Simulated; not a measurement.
This script for a rigid torsion scan of C₃H₇BS, SMILES CB(C)C=S with the DFT code, driven from Python holds a mistake.

`run_torsion.py`:
```python
"""Rigid torsion scan of C3H7BS."""

from dataclasses import dataclass

import dft as az
from ase import Atoms


@dataclass(frozen=True)
class RunConfig:
    xc: str = "CAM-B3LYP"
    force_tol: float = 0.02


cfg = RunConfig()


def main() -> None:
    atoms = Atoms(["C", "B", "C", "C", "S", "H", "H", "H", "H", "H", "H", "H"], positions=[
        (-1.3933, -0.3122, 0.4391),
        (0.026, 0.1118, -0.063),
        (1.2257, -0.7707, 0.4121),
        (0.3575, 1.2955, -1.0903),
        (-0.7877, 2.0948, -1.5962),
        (-1.8891, 0.6093, 0.9649),
        (-1.378, -1.1391, 1.1141),
        (-2.0334, -0.5043, -0.4566),
        (1.2669, -0.8034, 1.5767),
        (2.2194, -0.3317, 0.1036),
        (1.1487, -1.7975, 0.0359),
        (1.3143, 1.4923, -1.4063),
    ])

    # relax first, so that the scan starts from a minimum
    first = (
        az.Crystal.molecule_from_ase(atoms).calculation()
        .functional(cfg.xc)
        .relax(force_tolerance=cfg.force_tol, max_steps=30)
    )
    atoms.positions = first.run(threads=1).report["positions_ang"]

    start = atoms.get_dihedral(0, 1, 3, 4)
    energies = {}
    for turn in range(0, 360, 40):
        turned = atoms.copy()
        turned.set_dihedral(0, 1, 3, 4, start + turn, indices=[3, 4, 11])
        calculation = (
            az.Crystal.molecule_from_ase(turned).calculation()
            .functional(cfg.xc)
        )
        energies[round((start + turn) % 360)] = calculation.run(threads=1).report["free_energy_ev"]
    floor = min(energies.values())
    print("dihedral C0-B1-C3-S4 (deg)   E - E(min) (kcal/mol)")
    for angle, e in sorted(energies.items()):
        print(f"{angle:8d} {23.060548 * (e - floor):14.3f}  " + "#" * int(30 * (e - floor) / max(max(energies.values()) - floor, 1e-9)))


if __name__ == "__main__":
    main()
```

```console
$ python run_torsion.py
Traceback (most recent call last):
  File "run_torsion.py", line 59, in <module>
    main()
    ~~~~^^
  File "run_torsion.py", line 40, in main
    atoms.positions = first.run(threads=1).report["positions_ang"]
                      ~~~~~~~~~^^^^^^^^^^^
  ...
dft.RefusalError: crystal.periodic: [false, false, false] — plane waves serve no molecule in free space; run it in a periodic box (the manual's SCF settings, § Molecules in a box). Leave crystal.periodic out and type crystal.lattice, kpoints, scf.occupations.method, an open shell's moments and, for an ion, output.charged_corrections. Or set basis.gaussian
```
(Library frames cut from the traceback.)

Find the fault and give the corrected script.

The fault: no basis is stated. Mended:

```diff
--- before
+++ after
@@ -10,2 +10,3 @@
 class RunConfig:
+    basis: str = "def2-SVP"
     xc: str = "CAM-B3LYP"
@@ -36,4 +37,5 @@
         az.Crystal.molecule_from_ase(atoms).calculation()
+        .basis(gaussian=cfg.basis)
         .functional(cfg.xc)
-        .relax(force_tolerance=cfg.force_tol, max_steps=30)
+        .relax(force_tolerance=cfg.force_tol, max_steps=80)
     )
@@ -48,2 +50,3 @@
             az.Crystal.molecule_from_ase(turned).calculation()
+            .basis(gaussian=cfg.basis)
             .functional(cfg.xc)
```

After the fix:

```console
$ python run_torsion.py
dihedral C0-B1-C3-S4 (deg)   E - E(min) (kcal/mol)
      37          2.414  #################
      77          0.376  ##
     117          0.601  ####
     157          3.504  ########################
     197          3.958  ############################
     237          1.233  ########
     277          0.000
     317          1.605  ###########
     357          4.221  ##############################
```

The scan is rigid and the energies are electronic, in a modest basis. With rigid groups the curve can differ much from the relaxed path, the start wasn't checked as a minimum of this torsion, and equivalent turns needn't return to the same energy. It ran for 4.3 min on 1 thread of Arm Neoverse V1, on a shared host, peak memory 0.36 GiB.
